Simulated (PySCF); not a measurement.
# C₃H₂ClN₃O: reorganisation energies

Wanted: reorganisation energies for C₃H₂ClN₃O (`Oc1ncnc(Cl)n1`).

Computed with PySCF 2.14.0 and routines of our own; the level stands in each step. Atoms count from 0.

## Step 1: The system as given

10 atoms, charge 0, multiplicity 1; geometry from: GFN2-xTB.

## Step 2: Relaxing the molecule at PBE/def2-SVP

What the job is given:

```
{"job": {"xc": "PBE", "basis": "def2-SVP", "grid": 1, "kind": "geom"}, "charge": 0, "multiplicity": 1}
O     -2.086523    -0.909335    -0.456565
C     -0.897522    -0.411578    -0.206274
N     -0.822799     0.828363     0.283473
C      0.397656     1.266978     0.513614
N      1.508695     0.587073     0.299295
C      1.320487    -0.629044    -0.187753
Cl     2.696874    -1.562825    -0.490271
N      0.154710    -1.180061    -0.459155
H     -2.763908    -0.252560    -0.230060
H      0.501213     2.267643     0.911168
```

The run is started by

```sh
> OMP_NUM_THREADS=1 python excited_run.py task.json out
```

This one command runs all jobs of the session in turn.

The program printed:

```text
step   0  E = -814.22612890  max force = 0.025040
step   1  E = -814.22996029  max force = 0.007232
step   2  E = -814.23012893  max force = 0.004844
step   3  E = -814.23014081  max force = 0.002796
step   4  E = -814.23016693  max force = 0.000664
step   5  E = -814.23016435  max force = 0.000476
step   6  E = -814.23016716  max force = 0.000123
optimisation converged
```

Run time: 49 s. Hardware: 1 thread of Arm Neoverse V1, shared host; peak memory 0.6 GiB.

The steps of the relaxation:

```tsv
step	energy from step 0 (eV)	largest force component (eV/Å)
0	0.0000	1.2876
1	-0.1043	0.3719
2	-0.1088	0.2491
3	-0.1092	0.1438
4	-0.1099	0.0341
5	-0.1098	0.0245
6	-0.1099	0.0063
```

Close pairs (by a distance rule), those that changed most:

```tsv
bond	before (Å)	after (Å)	change (Å)
C5–Cl6	1.691	1.737	+0.046
C3–H9	1.082	1.105	+0.024
C3–N4	1.320	1.341	+0.021
N2–C3	1.317	1.338	+0.020
O0–C1	1.313	1.332	+0.019
N4–C5	1.323	1.339	+0.015
C1–N7	1.327	1.341	+0.014
C1–N2	1.335	1.348	+0.013
```

The next job starts from the end point, and lists it.

```tsv
at the end point	value
point group (found at 0.08 Å tolerance)	Cs
rotational constants (GHz, main isotopes)	3.857, 1.283, 0.963
dipole moment (D)	2.54
```

## Step 3: Relaxation after adding or removing an electron (C₃H₂ClN₃O+ (doublet)): UKS PBE/def2-SVP

What the job is given:

```
{"job": {"kind": "ionopt", "ions": [1], "xc": "PBE", "basis": "def2-SVP", "grid": 1}, "charge": 1, "multiplicity": 2}
O      0.973163    -2.900324    -2.328496
C      2.176087    -2.388149    -2.074198
N      2.229793    -1.132285    -1.586491
C      3.471364    -0.691875    -1.354679
N      4.604486    -1.378084    -1.566008
C      4.398348    -2.607632    -2.053709
Cl     5.816926    -3.562229    -2.359024
N      3.229373    -3.178549    -2.329751
H      0.330528    -2.198241    -2.088362
H      3.574688     0.332288    -0.951530
```

With the program's defaults for keys left out, this is: UKS PBE/def2-SVP geometry optimisation of the ion from the geometry of its parent, gas phase.

The program printed:

```text
step       E/Eh        max force   <S^2>
  0    -813.79858190   0.134790   0.7532
  1    -813.86467139   0.075414   0.7539
  2    -813.87624661   0.030530   0.7540
  3    -813.87678307   0.026664   0.7538
  4    -813.88213000   0.009437   0.7538
  5    -813.88318982   0.008680   0.7537
  6    -813.88391091   0.005944   0.7538
  7    -813.88400211   0.001533   0.7539
  8    -813.88401047   0.000659   0.7539
  9    -813.88401250   0.000463   0.7539
 10    -813.88401296   0.000409   0.7539
optimisation converged
```

It took 7.2 min on 1 thread of Arm Neoverse V1, shared host; peak memory 0.71 GiB.

In short:

```tsv
quantity	value
geometry moved (RMSD)	0.072 Å
⟨S²⟩	0.754
```

Bonds of the start that changed most:

```tsv
bond	start (Å)	end (Å)
C5–Cl6	1.737	1.679
O0–C1	1.332	1.297
C3–N4	1.341	1.330
N2–C3	1.338	1.328
C3–H9	1.105	1.112
N7–C1	1.341	1.347
```

Mulliken spin populations:

```tsv
atom	value (e)
O0	0.00
C1	0.00
N2	0.17
C3	-0.03
N4	0.31
C5	-0.02
Cl6	0.01
N7	0.52
H8	0.00
H9	0.04
```

The fields below are evaluated on a grid from the run's orbitals.

ELF in a plane through or near 10 of the atoms.

Values, 10 rows by 14 columns:
```
0.00 0.00 0.00 0.00 0.00 0.00 0.00 0.00 0.00 0.00 0.00 0.00 0.00 0.00
0.00 0.00 0.00 0.00 0.00 0.00 0.03 0.00 0.00 0.00 0.00 0.00 0.00 0.00
0.00 0.00 0.00 0.00 0.00 0.84 1.00 0.81 0.01 0.00 0.00 0.00 0.00 0.00
0.00 0.00 0.00 0.13 0.31 0.20 0.83 0.47 0.55 0.78 0.07 0.00 0.00 0.00
0.00 0.00 0.00 0.56 0.94 0.15 0.73 0.86 0.51 0.80 0.01 0.01 0.00 0.00
0.00 0.02 0.43 0.24 0.28 0.44 0.43 0.55 0.56 0.55 0.98 0.88 0.01 0.00
0.00 0.25 0.82 0.24 0.55 0.48 0.70 0.57 0.29 0.62 0.79 0.13 0.00 0.00
0.00 0.05 0.36 0.85 0.92 0.19 0.22 0.61 0.02 0.33 0.30 0.01 0.00 0.00
0.00 0.00 0.03 0.29 0.39 0.03 0.00 0.00 0.00 0.00 0.00 0.00 0.00 0.00
0.00 0.00 0.00 0.00 0.00 0.00 0.00 0.00 0.00 0.00 0.00 0.00 0.00 0.00
```
The map spans 10.9 Å across and 10.2 Å up, centred on the molecule. Atoms in the plane (x, y in Å): O0 (2.1, -1.0), C1 (1.0, -0.4), N2 (0.8, 0.9), C3 (-0.4, 1.4), N4 (-1.5, 0.7), C5 (-1.4, -0.7), Cl6 (-2.7, -1.7), N7 (-0.2, -1.2), H8 (2.8, -0.4), H9 (-0.5, 2.5).

On the surface of density 0.002 e/bohr³ the electrostatic potential runs from 3.42 V near O0 to 7.05 V near H8.

The spin density lies nearest to N7 44 %; N4 26 %; N2 15 %.

## Step 4: Relaxation after adding or removing an electron (C3H2ClN3O− (doublet)): UKS PBE/def2-SVP

The job, as its differences from that of step 3:

```diff
@@ -1,2 +1,2 @@
-{"job": {"kind": "ionopt", "ions": [1], "xc": "PBE", "basis": "def2-SVP", "grid": 1}, "charge": 1, "multiplicity": 2}
+{"job": {"kind": "ionopt", "ions": [-1], "xc": "PBE", "basis": "def2-SVP", "grid": 1}, "charge": -1, "multiplicity": 2}
 O      0.973163    -2.900324    -2.328496
```

With the program's defaults for keys left out, this is: UKS PBE/def2-SVP geometry optimisation of the ion from the geometry of its parent, gas phase.

The program printed:

```text
step       E/Eh        max force   <S^2>
  0    -814.21651571   0.072785   0.7555
  1    -814.22720596   0.015823   0.7559
  2    -814.22768597   0.012059   0.7557
  3    -814.22804700   0.004797   0.7557
  4    -814.22820651   0.003366   0.7556
  5    -814.22823830   0.002524   0.7555
  6    -814.22826287   0.001437   0.7554
  7    -814.22826997   0.000818   0.7554
  8    -814.22827212   0.000600   0.7554
  9    -814.22827325   0.000785   0.7554
 10    -814.22827516   0.001660   0.7553
 11    -814.22828413   0.002336   0.7553
 12    -814.22829745   0.001779   0.7553
 13    -814.22830492   0.000400   0.7554
optimisation converged
```

Run time: 2.4 min. Hardware: 1 thread of Arm Neoverse V1, shared host; peak memory 0.65 GiB.

In short:

```tsv
quantity	value
geometry moved (RMSD)	0.043 Å
⟨S²⟩	0.755
```

Bonds of the start that changed most:

```tsv
bond	start (Å)	end (Å)
N2–C3	1.338	1.407
C5–Cl6	1.737	1.798
C5–N7	1.330	1.381
O0–C1	1.332	1.373
N4–C5	1.339	1.308
C1–N2	1.348	1.326
```

## Step 5: Reorganisation energies: UKS PBE/def2-SVP

The job, as its differences from that of step 4:

```diff
@@ -1,2 +1,2 @@
-{"job": {"kind": "ionopt", "ions": [-1], "xc": "PBE", "basis": "def2-SVP", "grid": 1}, "charge": -1, "multiplicity": 2}
+{"job": {"kind": "reorg", "ions": [1, -1], "xc": "PBE", "basis": "def2-SVP", "grid": 1}, "charge": 0, "multiplicity": 1}
 O      0.973163    -2.900324    -2.328496
```

Level: UKS PBE/def2-SVP four-point reorganisation energy, gas phase.

The program printed:

```text
final grid: 47344 points
cycle   1  E = -814.0877077990  dE =  1.400e+00  |g| = 8.415e-01  |ddm| = 3.904e+00
cycle   2  E = -813.5705387413  dE =  5.172e-01  |g| = 1.799e+00  |ddm| = 2.136e+00
cycle   3  E = -814.2112210722  dE = -6.407e-01  |g| = 2.640e-01  |ddm| = 1.568e+00
cycle   4  E = -814.2255567383  dE = -1.434e-02  |g| = 1.404e-01  |ddm| = 3.965e-01
cycle   5  E = -814.2298019985  dE = -4.245e-03  |g| = 3.974e-02  |ddm| = 1.426e-01
cycle   6  E = -814.2300375086  dE = -2.355e-04  |g| = 2.326e-02  |ddm| = 4.987e-02
cycle   7  E = -814.2301622235  dE = -1.247e-04  |g| = 4.538e-03  |ddm| = 2.330e-02
cycle   8  E = -814.2301660870  dE = -3.863e-06  |g| = 2.089e-03  |ddm| = 5.895e-03
cycle   9  E = -814.2301671332  dE = -1.046e-06  |g| = 3.253e-04  |ddm| = 2.013e-03
cycle  10  E = -814.2301671417  dE = -8.526e-09  |g| = 2.500e-04  |ddm| = 5.257e-04
cycle  11  E = -814.2301671538  dE = -1.211e-08  |g| = 1.322e-04  |ddm| = 3.432e-04
cycle  12  E = -814.2301671577  dE = -3.818e-09  |g| = 2.319e-05  |ddm| = 1.301e-04
cycle  13  E = -814.2301671578  dE = -1.005e-10  |g| = 1.407e-05  |ddm| = 3.990e-05
converged SCF energy = -814.2301671578

hole transfer: vertical 9.8053 eV, relaxation of the ion converged
  adiabatic 9.4193 eV, lambda(ion) 0.3859, lambda(parent) 0.4924, total 0.8784 eV

electron transfer: vertical -0.3445 eV, relaxation of the ion converged
  adiabatic -0.0507 eV, lambda(ion) 0.2938, lambda(parent) 0.3081, total 0.6019 eV
```

Run time: 6.4 s. Hardware: 1 thread of Arm Neoverse V1, shared host; peak memory 0.58 GiB.

## Step 6: What came out

```
                                                 quantity                                                       value
                                              point group                                                          Cs
                     rotational constants (main isotopes)                                        3.86, 1.28, 0.96 GHz
         geometry moved (RMSD) (step 3, UKS PBE/def2-SVP)                                                     0.072 Å
         geometry moved (RMSD) (step 4, UKS PBE/def2-SVP)                                                     0.043 Å
    hole reorganisation energy (step 5, UKS PBE/def2-SVP)                                                   0.8784 eV
electron reorganisation energy (step 5, UKS PBE/def2-SVP)  0.6019 eV (the anion is unbound at the neutral's geometry)
```

In words: The optimisation took 6 steps and gained 0.110 eV; among the close pairs (by a distance rule), C5–Cl6 changed most, from 1.691 to 1.737 Å. In step 3 (relaxation after adding or removing an electron), among the bonds C5–Cl6 changes most, from 1.737 to 1.679 Å. The extra electron is unbound or barely bound here, so the anion's values hang on the basis. In step 4 (relaxation after adding or removing an electron), among the bonds N2–C3 changes most, from 1.338 to 1.407 Å.
